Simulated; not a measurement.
# Zr3SiO8: the cell at several levels of theory, part 2 of 3

The system is Zr3SiO8 built on the tetragonal host prototype, a generated structure that needn't be the ground state.

Plane waves.

### 3 Relaxing with r2SCAN

Start: the result of step 2.

input.yaml

```yaml
crystal:
  lattice:
    - [3.4673621449, 0.0, 0.0]
    - [0.0, 7.1434192398, 0.0]
    - [0.0, 0.0, 5.4647819188]
  atoms:
    - { symbol: Si, position: [0.5, 0.0, 0.4750073331] }
    - { symbol: Zr, position: [0.0, 0.7428230712, 0.0096782955] }
    - { symbol: O, position: [0.5, 0.7843189341, 0.3422225799] }
    - { symbol: O, position: [0.0, 0.0, 0.1090515286] }
    - { symbol: O, position: [0.0, 0.0, 0.5988682513] }
    - { symbol: O, position: [0.5, 0.7347333659, 0.8231703339] }
    - { symbol: Zr, position: [0.5, 0.5, 0.5245293799] }
    - { symbol: Zr, position: [0.0, 0.2571769288, 0.0096782955] }
    - { symbol: O, position: [0.5, 0.2156810659, 0.3422225799] }
    - { symbol: O, position: [0.0, 0.5, 0.2302040266] }
    - { symbol: O, position: [0.0, 0.5, 0.7121970618] }
    - { symbol: O, position: [0.5, 0.2652666341, 0.8231703339] }
kpoints:
  mp_grid: { grid: [6, 4, 4] }
hamiltonian:
  xc: r2scan
scf:
  occupations: { method: fermi_dirac, width: 0.02 }
relax:
  f_tol: 0.005
  cell: {}
```

Standard output:

```text
Engine: dft, x86_64-unknown-linux-gnu
Pseudopotentials: kind: paw
Pseudopotential: Si, paw, valence charge 4, recommended cutoff 500 eV (meta_gga), Si.paw
Pseudopotential: Zr, paw, valence charge 12, recommended cutoff 500 eV (meta_gga), Zr.paw
Pseudopotential: O, paw, valence charge 6, recommended cutoff 500 eV (meta_gga), O.paw
Functional definition: r2SCAN
  parameter k0 = 0.174
  parameter k1 = 0.065
  parameter a1 = 4.9479
  exchange = r2scan_x(k0 = k0, k1 = k1, a1 = a1)
  correlation = r2scan_c
Crystal: 12 atoms, lattice volume = 135.356 Å³
Basis set: ecut = 500 eV, 3453 PW (Γ), exchange–correlation on 108×216×160 points (64 copies of the dense FFT grid, shifted against one another)
Bands: 56, of which v1, the nominal top of the filled ones, is band 44 counted from 1 (43 counted from 0)
Symmetry: 4 space group operations
Space group: Pmm2 (ITA 25), of the structure as read, at distance tolerance 5.1e-5 Å
k-points: 36 of 96 (time reversal used)
Non-local potential: Si, projectors of the file, l = 0: 2, l = 1: 2, l = 2: 2
Non-local potential: Zr, projectors of the file, l = 0: 3, l = 1: 2, l = 2: 2, l = 3: 2
Non-local potential: O, projectors of the file, l = 0: 2, l = 1: 2, l = 2: 1
PAW form: soft (Blöchl's): semilocal exchange-correlation on the pseudo side does not see the compensation charge
PAW frozen core: Si, regenerated for the run's functional (the file was generated under x = pbe(κ = 0.804, μ = 0.2195149727645171), c = pbe(β = 0.06672455060314922))
PAW frozen core: Zr, regenerated for the run's functional (the file was generated under x = pbe(κ = 0.804, μ = 0.2195149727645171), c = pbe(β = 0.06672455060314922))
PAW frozen core: O, regenerated for the run's functional (the file was generated under x = pbe(κ = 0.804, μ = 0.2195149727645171), c = pbe(β = 0.06672455060314922))
PAW one-centre angular grid: Si, 302 points (default); XC on 160 Gauss nodes
PAW one-centre angular grid: Zr, 590 points (default); XC on 160 Gauss nodes
PAW one-centre angular grid: O, 302 points (default); XC on 160 Gauss nodes
Initial density: superposition of atomic densities (neutral atoms: chi_scale 0, normalization atom), corrected by the library's trained network
Initial wavefunctions: pseudopotential atomic-orbital guess
Functional: x = r2scan, c = r2scan; τ floored in thin density (d = 2e-4 eV/Å³)
SCF iter   1: F=—  HF=-17791.264704 eV  |F-HF|=—  |Δ(HF+E_count)|=         —  Δρ=1.41e-2  dr2=3.22e-1  dr2_τ=7.64e-1  ethr=1.77e-3  ⟨swp⟩=6.3  Hψ=7557  notcnv=0  defer=12
preconditioner: auto → Resta (q_TF=auto, 2.539 Å⁻¹)  ε∞=3.8  [insulator: Δε(μ)=3.643 eV  Ē_g=17.230 eV  σ=0.020 eV  W_gap=1.00  n_scr=42 (ndim 8)  ℏωp=28.9 eV  f_vac=0.009  D(μ)=0.00/eV (n_scr^D=0)  ε∞_Penn≈3.8]
SCF iter   2: F=—  HF=-17791.484863 eV  |F-HF|=—  |Δ(HF+E_count)|=   2.20e-1  Δρ=6.70e-3  dr2=3.17e-2  dr2_τ=1.10e-2  ethr=3.66e-4  ⟨swp⟩=2.0  Hψ=3666  notcnv=0  defer=189
SCF iter   3: F=—  HF=-17791.483228 eV  |F-HF|=—  |Δ(HF+E_count)|=   1.63e-3  Δρ=2.81e-3  dr2=6.87e-3  dr2_τ=7.21e-4  ethr=3.60e-5  ⟨swp⟩=2.3  Hψ=3116  notcnv=0  defer=81
automatic band count: iteration 3 solves 53 bands in place of 56: the levels show a gap, and the empty bands left out lie too high to hold charge; the band table lists the bands solved (type scf.n_extra_bands for more)
SCF iter   4: F=—  HF=-17791.482842 eV  |F-HF|=—  |Δ(HF+E_count)|=   3.86e-4  Δρ=7.02e-4  dr2=5.01e-4  dr2_τ=1.04e-4  ethr=7.80e-6  ⟨swp⟩=2.0  Hψ=3234  notcnv=0  defer=81
SCF iter   5: F=—  HF=-17791.482800 eV  |F-HF|=—  |Δ(HF+E_count)|=   4.22e-5  Δρ=2.31e-4  dr2=5.82e-5  dr2_τ=9.28e-6  ethr=5.70e-7  ⟨swp⟩=2.0  Hψ=2977  notcnv=0  defer=81
SCF iter   6: F=—  HF=-17791.482789 eV  |F-HF|=—  |Δ(HF+E_count)|=   1.05e-5  Δρ=6.44e-5  dr2=4.96e-6  dr2_τ=4.69e-7  ethr=6.62e-8  ⟨swp⟩=2.0  Hψ=2707  notcnv=0  defer=81
SCF iter   7: F=—  HF=-17791.482791 eV  |F-HF|=—  |Δ(HF+E_count)|=   1.66e-6  Δρ=3.54e-5  dr2=1.35e-6  dr2_τ=1.98e-7  ethr=5.63e-9  ⟨swp⟩=2.0  Hψ=2964  notcnv=0  defer=81
SCF iter   8: F=-17791.482791 eV  HF=-17791.482791 eV  |F-HF|=2.54e-8  |Δ(HF+E_count)|=   1.85e-7  Δρ=8.43e-6  dr2=9.85e-8  dr2_τ=6.29e-9  ethr=1.14e-10  ⟨swp⟩=3.0  Hψ=8135  notcnv=0
SCF 1 converged in 8 iterations: F = -17791.482791 eV  dr2 = 9.85e-8
relax step   1: F+E_penalty+E_count = -17791.48279073 eV  Δ(F+E_penalty+E_count) = +0.000e0 eV  max|allowed force component| = 3.011e-1 eV/Å  Δτ_max = 0.0000 Å  P = -4.526 GPa  Ω = 135.356 Å³  (8 SCF iters, dr2 threshold 1.00e-7 eV, accepted)
Crystal: 12 atoms, lattice volume = 131.953 Å³
Basis set: ecut = 500 eV, 3355 PW (Γ), exchange–correlation on 108×216×160 points (64 copies of the dense FFT grid, shifted against one another)
Initial density: handed on by an earlier stage of this run
Initial wavefunctions: those handed on with the density
iter 1 solved again at ethr=2.68e-5 eV; its pass at ethr=3.10e-3 eV (dr2=2.36e-2 eV) is discarded
SCF iter   1: F=—  HF=-17791.485615 eV  |F-HF|=—  |Δ(HF+E_count)|=         —  Δρ=3.91e-3  dr2=2.44e-2  dr2_τ=8.18e-2  ethr=2.68e-5  ⟨swp⟩=2.2  Hψ=8922  notcnv=0
automatic band count: iteration 1 solves 51 bands in place of 56: the levels show a gap, and the empty bands left out lie too high to hold charge; the band table lists the bands solved (type scf.n_extra_bands for more)
preconditioner: auto → Resta (q_TF=auto, 2.550 Å⁻¹)  ε∞=4.2  [insulator: Δε(μ)=3.419 eV  Ē_g=16.396 eV  σ=0.020 eV  W_gap=1.00  n_scr=42 (ndim 8)  ℏωp=29.3 eV  f_vac=0.006  D(μ)=0.00/eV (n_scr^D=0)  ε∞_Penn≈4.2]
SCF iter   2: F=—  HF=-17791.522653 eV  |F-HF|=—  |Δ(HF+E_count)|=   3.70e-2  Δρ=1.66e-3  dr2=5.47e-3  dr2_τ=3.21e-4  ethr=2.68e-5  ⟨swp⟩=2.3  Hψ=3225  notcnv=0
SCF iter   3: F=—  HF=-17791.521755 eV  |F-HF|=—  |Δ(HF+E_count)|=   8.99e-4  Δρ=5.91e-4  dr2=6.68e-4  dr2_τ=7.87e-5  ethr=6.22e-6  ⟨swp⟩=2.3  Hψ=2994  notcnv=0
SCF iter   4: F=—  HF=-17791.521682 eV  |F-HF|=—  |Δ(HF+E_count)|=   7.24e-5  Δρ=2.36e-4  dr2=6.10e-5  dr2_τ=7.35e-6  ethr=7.59e-7  ⟨swp⟩=2.0  Hψ=2708  notcnv=0
SCF iter   5: F=—  HF=-17791.521688 eV  |F-HF|=—  |Δ(HF+E_count)|=   6.04e-6  Δρ=9.92e-5  dr2=1.07e-5  dr2_τ=1.97e-6  ethr=6.93e-8  ⟨swp⟩=2.0  Hψ=2965  notcnv=0
SCF iter   6: F=-17791.521688 eV  HF=-17791.521688 eV  |F-HF|=2.09e-7  |Δ(HF+E_count)|=   6.03e-7  Δρ=2.69e-5  dr2=7.09e-7  dr2_τ=9.46e-8  ethr=1.36e-9  ⟨swp⟩=3.3  Hψ=8110  notcnv=0
SCF 2 converged in 6 iterations: F = -17791.521688 eV  dr2 = 7.09e-7
relax step   2: F+E_penalty+E_count = -17791.52168754 eV  Δ(F+E_penalty+E_count) = -3.890e-2 eV  max|allowed force component| = 2.241e-1 eV/Å  Δτ_max = 0.0126 Å  P = +0.448 GPa  Ω = 131.953 Å³  energy of the carried Pulay correction = +2.339e-3 eV  (6 SCF iters, dr2 threshold 1.20e-6 eV, accepted)
Crystal: 12 atoms, lattice volume = 132.323 Å³
iter 1 solved again at ethr=3.14e-6 eV; its pass at ethr=3.10e-3 eV (dr2=2.76e-3 eV) is discarded
SCF iter   1: F=—  HF=-17791.523216 eV  |F-HF|=—  |Δ(HF+E_count)|=         —  Δρ=1.47e-3  dr2=2.73e-3  dr2_τ=2.06e-2  ethr=3.14e-6  ⟨swp⟩=2.1  Hψ=8858  notcnv=0
automatic band count: iteration 1 solves 51 bands in place of 56: the levels show a gap, and the empty bands left out lie too high to hold charge; the band table lists the bands solved (type scf.n_extra_bands for more)
preconditioner: auto → Resta (q_TF=auto, 2.549 Å⁻¹)  ε∞=4.2  [insulator: Δε(μ)=3.495 eV  Ē_g=16.375 eV  σ=0.020 eV  W_gap=1.00  n_scr=42 (ndim 8)  ℏωp=29.2 eV  f_vac=0.009  D(μ)=0.00/eV (n_scr^D=0)  ε∞_Penn≈4.2]
SCF iter   2: F=—  HF=-17791.526292 eV  |F-HF|=—  |Δ(HF+E_count)|=   3.08e-3  Δρ=6.78e-4  dr2=4.81e-4  dr2_τ=5.34e-5  ethr=3.10e-6  ⟨swp⟩=2.0  Hψ=3536  notcnv=0
SCF iter   3: F=—  HF=-17791.526302 eV  |F-HF|=—  |Δ(HF+E_count)|=   9.34e-6  Δρ=2.69e-4  dr2=8.14e-5  dr2_τ=1.04e-5  ethr=5.47e-7  ⟨swp⟩=2.0  Hψ=2734  notcnv=0
SCF iter   4: F=—  HF=-17791.526304 eV  |F-HF|=—  |Δ(HF+E_count)|=   2.37e-6  Δρ=6.34e-5  dr2=4.70e-6  dr2_τ=3.77e-7  ethr=9.25e-8  ⟨swp⟩=2.0  Hψ=2720  notcnv=0
SCF iter   5: F=-17791.526305 eV  HF=-17791.526306 eV  |F-HF|=4.11e-7  |Δ(HF+E_count)|=   1.75e-6  Δρ=2.62e-5  dr2=7.65e-7  dr2_τ=1.24e-7  ethr=1.36e-9  ⟨swp⟩=5.0  Hψ=6956  notcnv=0
SCF 3 converged in 5 iterations: F = -17791.526305 eV  dr2 = 7.65e-7
relax step   3: F+E_penalty+E_count = -17791.52630533 eV  Δ(F+E_penalty+E_count) = -4.618e-3 eV  max|allowed force component| = 7.815e-2 eV/Å  Δτ_max = 0.0130 Å  P = +0.020 GPa  Ω = 132.323 Å³  energy of the carried Pulay correction = +2.082e-3 eV  (5 SCF iters, dr2 threshold 1.20e-6 eV, accepted)
[... from here on, the SCF cycles and remarks between the steps are left out ...]
relax step   4: F+E_penalty+E_count = -17791.52716920 eV  Δ(F+E_penalty+E_count) = -8.639e-4 eV  max|allowed force component| = 6.075e-2 eV/Å  Δτ_max = 0.0042 Å  P = -0.099 GPa  Ω = 132.371 Å³  energy of the carried Pulay correction = +2.049e-3 eV  (5 SCF iters, dr2 threshold 3.82e-7 eV, accepted)
relax step   5: F+E_penalty+E_count = -17791.52769027 eV  Δ(F+E_penalty+E_count) = -5.211e-4 eV  max|allowed force component| = 4.577e-2 eV/Å  Δτ_max = 0.0050 Å  P = -0.033 GPa  Ω = 132.348 Å³  energy of the carried Pulay correction = +2.065e-3 eV  (5 SCF iters, dr2 threshold 2.31e-7 eV, accepted)
relax step   6: F+E_penalty+E_count = -17791.52853451 eV  Δ(F+E_penalty+E_count) = -8.442e-4 eV  max|allowed force component| = 1.245e-1 eV/Å  Δτ_max = 0.0333 Å  P = +0.053 GPa  Ω = 132.280 Å³  energy of the carried Pulay correction = +2.112e-3 eV  (7 SCF iters, dr2 threshold 1.31e-7 eV, accepted)
relax step   7: F+E_penalty+E_count = -17791.52942618 eV  Δ(F+E_penalty+E_count) = -8.917e-4 eV  max|allowed force component| = 4.387e-2 eV/Å  Δτ_max = 0.0062 Å  P = +0.025 GPa  Ω = 132.338 Å³  energy of the carried Pulay correction = +2.071e-3 eV  (4 SCF iters, dr2 threshold 9.68e-7 eV, accepted)
relax step   8: F+E_penalty+E_count = -17791.52970817 eV  Δ(F+E_penalty+E_count) = -2.820e-4 eV  max|allowed force component| = 4.146e-2 eV/Å  Δτ_max = 0.0098 Å  P = -0.003 GPa  Ω = 132.373 Å³  energy of the carried Pulay correction = +2.047e-3 eV  (7 SCF iters, dr2 threshold 1.50e-7 eV, accepted)
relax step   9: F+E_penalty+E_count = -17791.53013715 eV  Δ(F+E_penalty+E_count) = -4.290e-4 eV  max|allowed force component| = 2.571e-2 eV/Å  Δτ_max = 0.0081 Å  P = +0.061 GPa  Ω = 132.357 Å³  energy of the carried Pulay correction = +2.059e-3 eV  (6 SCF iters, dr2 threshold 1.17e-7 eV, accepted)
relax step  10: F+E_penalty+E_count = -17791.53036104 eV  Δ(F+E_penalty+E_count) = -2.239e-4 eV  max|allowed force component| = 7.813e-3 eV/Å  Δτ_max = 0.0143 Å  P = -0.016 GPa  Ω = 132.487 Å³  energy of the carried Pulay correction = +1.968e-3 eV  (6 SCF iters, dr2 threshold 1.20e-7 eV, accepted)
relax step  11: F+E_penalty+E_count = -17791.53037747 eV  Δ(F+E_penalty+E_count) = -1.643e-5 eV  max|allowed force component| = 5.121e-3 eV/Å  Δτ_max = 0.0012 Å  P = +0.011 GPa  Ω = 132.478 Å³  energy of the carried Pulay correction = +1.974e-3 eV  (6 SCF iters, dr2 threshold 3.81e-9 eV, accepted)
relax step  12: F+E_penalty+E_count = -17791.53037318 eV  Δ(F+E_penalty+E_count) = +4.282e-6 eV  max|allowed force component| = 3.628e-3 eV/Å  Δτ_max = 0.0007 Å  P = -0.005 GPa  Ω = 132.489 Å³  energy of the carried Pulay correction = +1.967e-3 eV  (5 SCF iters, dr2 threshold 1.64e-9 eV, accepted)
Basis set: ecut = 500 eV, 3377 PW (Γ), exchange–correlation on 100×216×160 points (64 copies of the dense FFT grid, shifted against one another)
Initial wavefunctions: pseudopotential atomic-orbital guess (no wavefunctions were taken with the density)
iter 1 solved again at ethr=9.92e-8 eV; its pass at ethr=3.10e-3 eV (dr2=8.73e-5 eV) is discarded
SCF iter   1: F=—  HF=-17791.528275 eV  |F-HF|=—  |Δ(HF+E_count)|=         —  Δρ=8.27e-5  dr2=8.76e-7  dr2_τ=5.35e-6  ethr=9.92e-8  ⟨swp⟩=3.5  Hψ=13648  notcnv=0
preconditioner: auto → Resta (q_TF=auto, 2.548 Å⁻¹)  ε∞=3.9  [insulator: Δε(μ)=3.470 eV  Ē_g=17.179 eV  σ=0.020 eV  W_gap=1.00  n_scr=42 (ndim 8)  ℏωp=29.2 eV  f_vac=0.010  D(μ)=0.00/eV (n_scr^D=0)  ε∞_Penn≈3.9]
SCF iter   2: F=—  HF=-17791.528404 eV  |F-HF|=—  |Δ(HF+E_count)|=   1.28e-4  Δρ=4.31e-5  dr2=2.60e-7  dr2_τ=3.34e-7  ethr=9.96e-10  ⟨swp⟩=2.3  Hψ=3440  notcnv=0
SCF iter   3: F=—  HF=-17791.528404 eV  |F-HF|=—  |Δ(HF+E_count)|=   5.34e-7  Δρ=1.03e-5  dr2=9.44e-8  dr2_τ=2.17e-8  ethr=2.96e-10  ⟨swp⟩=2.0  Hψ=3425  notcnv=0
SCF iter   4: F=—  HF=-17791.528404 eV  |F-HF|=—  |Δ(HF+E_count)|=   1.92e-8  Δρ=1.80e-6  dr2=2.89e-9  dr2_τ=4.22e-10  ethr=1.07e-10  ⟨swp⟩=2.0  Hψ=2917  notcnv=0
SCF iter   5: F=-17791.528404 eV  HF=-17791.528404 eV  |F-HF|=1.46e-11  |Δ(HF+E_count)|=  7.71e-10  Δρ=3.64e-7  dr2=7.50e-11  dr2_τ=2.37e-11  ethr=1.00e-12  ⟨swp⟩=3.8  Hψ=8593  notcnv=0
SCF 13 converged in 5 iterations: F = -17791.528404 eV  dr2 = 7.50e-11
relax step  13: F+E_penalty+E_count = -17791.52840417 eV  Δ(F+E_penalty+E_count) = +1.969e-3 eV  max|allowed force component| = 3.607e-3 eV/Å  Δτ_max = 0.0000 Å  P = +0.006 GPa  Ω = 132.489 Å³  stress off target by 2.07e-2 GPa  SCF on the basis re-selected at this cell (its energy is not comparable with the rows above)  (5 SCF iters)
basis re-selected at this cell: Δ(F+E_penalty+E_count) = +1.969e-3 eV, ΔP = +0.011 GPa vs the last step (what re-selecting the basis moved, of the pressure what is left beyond the Pulay correction that the steps carried, after the strain that the cell walked since its last selection, with what the two solves' SCF thresholds leave and, on support functions, any second-order correction that the steps lacked; it is no measure of the basis error at this ecutwfc). The dense FFT grid was sized anew with the basis: this SCF ran on 25×54×40 points, the steps before it on 27×54×40, so part of this shift can come from that change (see relax.cell in the input reference). This SCF's stress stands 2.07e-2 GPa from its target on what of the cell is left free (relax.cell.stress_tol is 5.00e-2 GPa) and its largest allowed force component is 3.61e-3 eV/Å (relax.f_tol is 5.00e-3 eV/Å): within both
SCF converged after 5 iterations
Free energy (F): -17791.528404 eV
Harris-Foulkes:  -17791.528404 eV  (|F-HF|=1.46e-11)
Internal energy: -17791.528404 eV  (E = F + TS)
E sigma→0 (E₀):  -17791.528404 eV
Fermi energy:    11.730192 eV
--- Per-component energies (eV) ---
  E_band       = -332.511930
  E_kinetic    = 2471.005939
  E_local      = -4566.050076  (includes V_loc(G=0)·N_el)
  E_nonlocal   = 625.254368
  E_hartree    = 1561.177006
  E_xc         = -1115.674803
  E_vxc        = -1542.466126  (∫ρ·V_xc dr)
  E_paw        = -10709.576472  (= ΣΔE_a)
  E_vpaw       = -536.771139  (= ΣTr[D̂ρ^β])
  E_aug_tail   = 0.008317  (compensation charges beyond the density's cutoff)
  E_vtau       = 94.152439  (kinetic-family band-sum trace: ∫τ·v_τ [+ j·A + Jᵃ·Aᵃ] dr)
  E_ewald      = -6056.846496
  E_core_change = -0.826185  (= ΣΔE_core)
  E_smearing   = -0.000000  (= −TS)
  E_closure    = -0.000000  (closes the sum)
  Σ components = -17791.528404   (vs F -17791.528404, Δ=0.00e0)
--- Forces (eV/Å), atoms counted from 1 ---
  atom   1  Si     0.00000000    -0.00000000     0.00361876
  atom   2  Zr     0.00000000     0.00096747    -0.00106976
  atom   3  O      0.00000000    -0.00307605    -0.00210901
  atom   4  O      0.00000000     0.00000000     0.00241375
  atom   5  O      0.00000000     0.00000000    -0.00110227
  atom   6  O      0.00000000    -0.00157964     0.00005413
  atom   7  Zr     0.00000000    -0.00000000     0.00145504
  atom   8  Zr     0.00000000    -0.00096747    -0.00106976
  atom   9  O     -0.00000000     0.00307605    -0.00210901
  atom  10  O      0.00000000     0.00000000     0.00033637
  atom  11  O      0.00000000     0.00000000    -0.00033139
  atom  12  O      0.00000000     0.00157964     0.00005413
  max |Σ_I F_I| component: 1.41e-4 eV/Å
--- Stress (GPa, compression-positive) ---
        0.002461      -0.000000       0.000000
       -0.000000       0.020747       0.000000
        0.000000       0.000000      -0.006467
  P = ⅓ Tr σ = 0.0056 GPa (0.056 kbar)
--- Band table (eV; the first three rows and the last of 36) ---
  k-point 0: bands = ["-39.9401", "-38.9896", "-38.9672", "-17.5852", "-17.2565", "-17.1740", "-17.1088", "-16.5566", "-16.5467", "-16.3935", "-16.2782", "-16.2574", "-9.7729", "-8.7320", "-8.5729", "-7.7563", "-7.6552", "-7.5509", "-7.4645", "-6.5823", "3.9821", "4.2305", "4.4650", "4.8301", "4.8761", "4.9132", "5.5952", "5.7424", "6.1018", "6.5245", "6.9259", "7.0787", "7.3133", "7.9133", "7.9980", "8.0611", "8.0774", "8.1408", "8.5574", "8.6617", "8.7103", "9.2710", "9.5703", "9.9668", "13.4515", "14.2955", "14.5881", "14.9309", "15.2523", "15.2867", "16.0335", "16.2182", "16.8965", "17.2661", "17.5573", "18.0486"]
  k-point 1: bands = ["-39.9399", "-38.9898", "-38.9672", "-17.5899", "-17.2761", "-17.1728", "-17.0639", "-16.5982", "-16.5352", "-16.3921", "-16.2797", "-16.2574", "-9.6295", "-8.7389", "-8.5393", "-7.9874", "-7.6808", "-7.6038", "-7.4133", "-6.5357", "4.0056", "4.4460", "4.6914", "4.7220", "5.0773", "5.3109", "5.4608", "5.9643", "6.2590", "6.3805", "6.5979", "6.9071", "7.4920", "7.6567", "7.6639", "7.8835", "8.1275", "8.1986", "8.2573", "8.4847", "8.9650", "9.2917", "9.5302", "9.5824", "13.6134", "14.3305", "14.6018", "14.9701", "15.1726", "15.5749", "16.0193", "16.2754", "16.6306", "17.2849", "17.8643", "18.4571"]
  k-point 2: bands = ["-39.9397", "-38.9900", "-38.9672", "-17.5938", "-17.2946", "-17.1715", "-17.0090", "-16.6603", "-16.5152", "-16.3905", "-16.2811", "-16.2573", "-9.4651", "-8.6607", "-8.5015", "-8.3299", "-7.6669", "-7.6608", "-7.3867", "-6.4986", "4.0521", "4.6996", "4.7889", "4.9836", "5.1369", "5.1819", "6.0209", "6.2640", "6.4119", "6.4856", "6.5765", "6.7643", "6.7679", "6.9157", "7.3126", "7.6253", "8.3166", "8.3711", "8.3882", "8.4624", "8.9469", "9.0977", "9.3034", "9.6030", "13.7632", "14.3717", "14.6290", "15.0005", "15.0503", "15.7925", "15.8317", "16.5315", "16.6851", "17.1627", "17.8984", "18.8485"]
  k-point 35: bands = ["-39.9065", "-38.9473", "-38.9436", "-17.9456", "-17.3991", "-17.2397", "-16.9851", "-16.9088", "-16.8320", "-16.6756", "-16.4048", "-16.3554", "-8.8164", "-8.6126", "-8.2825", "-7.9826", "-7.5468", "-7.0769", "-7.0089", "-6.6762", "2.1450", "4.7150", "4.7703", "5.2270", "5.4529", "5.4848", "5.5750", "6.0515", "6.5636", "6.6634", "6.7865", "6.8587", "6.9054", "7.2770", "7.4965", "8.1933", "8.2506", "8.2996", "8.4211", "8.5563", "8.5797", "8.9680", "9.4942", "9.5602", "14.5275", "14.6961", "15.0713", "15.4105", "15.7693", "15.8556", "15.9734", "16.2269", "16.5242", "17.0141", "17.1346", "17.6956"]
--- Relaxed structure (12 steps of the walk, 12 accepted, 1 SCFs on fresh bases) ---
  F+E_penalty+E_count = -17791.52840417 eV   max|allowed force component| = 3.607e-3 eV/Å   (the final SCF, on the basis selected at the relaxed cell)
  cell:  # Å, volume = 132.4891 Å³
    - [3.4237976173067994, -8.647021792840686e-34, -3.048303804761699e-34]
    - [-1.7814493918035637e-33, 7.151763608077754, -3.4562386253518543e-18]
    - [-4.8043194852816305e-34, -2.6440545784639948e-18, 5.4107673468803155]
  atoms:
    - { symbol: Si, position: [0.5, -1.0990733413779378e-19, 0.47191292113932093] }
    - { symbol: Zr, position: [5.7858883542189876e-37, 0.7419172451135114, 0.014581106452747936] }
    - { symbol: O, position: [0.5, 0.7858527437042857, 0.3384029092002419] }
    - { symbol: O, position: [5.785888354218099e-37, -3.64193479011496e-19, 0.09996919970173729] }
    - { symbol: O, position: [5.785888354218019e-37, -3.9779373317027233e-19, 0.5889947053612478] }
    - { symbol: O, position: [0.5, 0.7357326053160234, 0.820747913901716] }
    - { symbol: Zr, position: [0.5, 0.49999999999999994, 0.5296752201292283] }
    - { symbol: Zr, position: [-6.364477189639938e-36, 0.2580827548864887, 0.014581106452747936] }
    - { symbol: O, position: [0.5, 0.21414725629571427, 0.3384029092002419] }
    - { symbol: O, position: [5.785888354217965e-37, 0.49999999999999994, 0.23920203784061828] }
    - { symbol: O, position: [5.785888354217591e-37, 0.49999999999999994, 0.7227820566184353] }
    - { symbol: O, position: [0.5, 0.26426739468397653, 0.820747913901716] }
```

Run time: 63 s. Hardware: 1 × NVIDIA H100 80GB HBM3 with 2 threads of AMD EPYC 7R13 (Zen 3), shared host; peak host memory 1.4 GiB.

Step by step:

```csv
step,energy change (meV/atom),largest force (eV/Å),pressure (GPa),volume (Å³/atom)
1,0.0,0.3011,-4.53,11.280
2,-3.2,0.2241,0.45,10.996
3,-3.6,0.0781,0.02,11.027
4,-3.7,0.0608,-0.10,11.031
5,-3.7,0.0458,-0.03,11.029
6,-3.8,0.1245,0.05,11.023
7,-3.9,0.0439,0.03,11.028
8,-3.9,0.0415,0.00,11.031
9,-3.9,0.0257,0.06,11.030
10,-4.0,0.0078,-0.02,11.041
11,-4.0,0.0051,0.01,11.040
12,-4.0,0.0036,-0.01,11.041
13,-3.8,0.0036,0.01,11.041
```

Step 13 solves the same cell on a plane-wave basis chosen anew, so the energy can jump there without a move.

The table lists every geometry solved, with passes on a fresh basis, whose energies don't compare exactly with the rows above.

```
                       before   after   change
                a (Å)   3.467   3.424  -1.26 %
                b (Å)   7.143   7.152  +0.12 %
                c (Å)   5.465   5.411  -0.99 %
     volume (Å³/atom)  11.280  11.041  -2.12 %
shortest distance (Å)   1.703   1.693  -0.57 %
          space group    Pmm2    Pmm2     same
```

(Part 2 of 3 ends here.)
